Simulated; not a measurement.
**BeH₃− (singlet): the correlation ladder at scale of all distances = 2.017, 6-31++G****

The task here is to estimate one member of a computed series from the others.

The runs use an electronic-structure code, Gaussian basis; 6-31++G**, core rule «outside noble gas», up to 1 orbitals frozen.

To be run: UHF; CCSD(T) on RHF; CCSD(T) on UHF; BCCD(T) on RHF; CISD; CCSDT(Q) on RHF; CCSDT(Q) on UHF; CASSCF and MRCISD+Q, 2 electrons in 2 orbitals; CASSCF and NEVPT2, 2 electrons in 2 orbitals; CASSCF and MRCISD+Q, 6 electrons in 7 orbitals; CASSCF and NEVPT2, 6 electrons in 7 orbitals; Full CI.

20 further runs of the same task are left out: 6 for a known fault of the program, 11 that didn't finish, 3 set aside as unsound or not needed.

## The system

The geometry derives from a PBE0/def2-TZVPD stationary point (not a proven minimum). All distances are scaled together.

4 atoms, charge -1, spin multiplicity 1.

Atoms are counted from 1 here; the program's logs count them from 0.

No contacts short enough for the rule that draws bonds.

The first run:

The input, in.yaml:

```yaml
crystal:
  periodic: [false, false, false]
  atoms:
    - {symbol: Be, position_ang: [0.000000, 0.000000, 0.000000]}
    - {symbol: H, position_ang: [2.875057, 0.028831, 0.000000]}
    - {symbol: H, position_ang: [-1.462497, 2.475448, -0.006454]}
    - {symbol: H, position_ang: [-1.412560, -2.504280, 0.006454]}
basis:
  gaussian: {orbitals: "6-31++G**"}
total_charge: -1
magnetization: {spin_polarized: true, initial_magnetization: 0}
hamiltonian: {xc: hf}
output: {orbitals: {seedname: orbitals}}
```

Started as:

```console
$ dft run in.yaml --threads 1 --pin off --events-out ev --progress --plain --max-ram 2393MiB
```

Among the steps run: UHF; CCSD(T) on RHF; CCSD(T) on UHF; BCCD(T) on RHF; CISD; CCSDT(Q) on RHF; CCSDT(Q) on UHF; CASSCF and MRCISD+Q, 2 electrons in 2 orbitals; CASSCF and NEVPT2, 2 electrons in 2 orbitals; CASSCF and MRCISD+Q, 6 electrons in 7 orbitals; CASSCF and NEVPT2, 6 electrons in 7 orbitals; Full CI.

One table of the session follows, with a row left open; its other results are not shown here.

```
          method  from FCI (kcal/mol)
             RHF               +94.78
            RMP2               +38.61
            CISD                    ?
           RCCSD                +7.28
        RCCSD(T)                +1.93
         BCCD(T)                +2.09
          RCCSDT                -0.02
       RCCSDT(Q)                -0.15
     CASSCF pair               +64.44
     NEVPT2 pair               +30.06
     MRCISD pair               +10.23
   MRCISD+Q pair                -2.10
  CASSCF valence               +16.25
  NEVPT2 valence                +5.13
  MRCISD valence                +0.93
MRCISD+Q valence                +0.39
             FCI                    0
```

Estimate the missing values for CISD.

**Answer.** from FCI (kcal/mol): +16.10. In the column «from FCI (kcal/mol)» it lies between MRCISD pair (+10.23) and CASSCF valence (+16.25).

Left out of the table: UHF, UMP2, UCCSD, UCCSD(T), UCCSDT, UCCSDT(Q) (another determinant or state than the rows shown).

To keep in mind: RCCSDT(Q), MRCISD+Q pair fall below full CI, which methods that aren't variational can do. Warnings in the runs' records: large orbital response.

Cost: 12 timed runs behind this (inputs of 4 atoms) took 0.27 s to 2.4 min of wall time each (median 0.89 s), on one thread of Arm Neoverse V1. For example: BCCD(T)/6-31++G**, 0.81 s; CCSD(T)/6-31++G** (2 runs), 0.97 to 4.1 s each; CCSDT(Q)/6-31++G** (2 runs), 2.7 to 31 s each. This isn't a like-for-like benchmark. The hosts were shared, so the times are rough. The program was a development build.
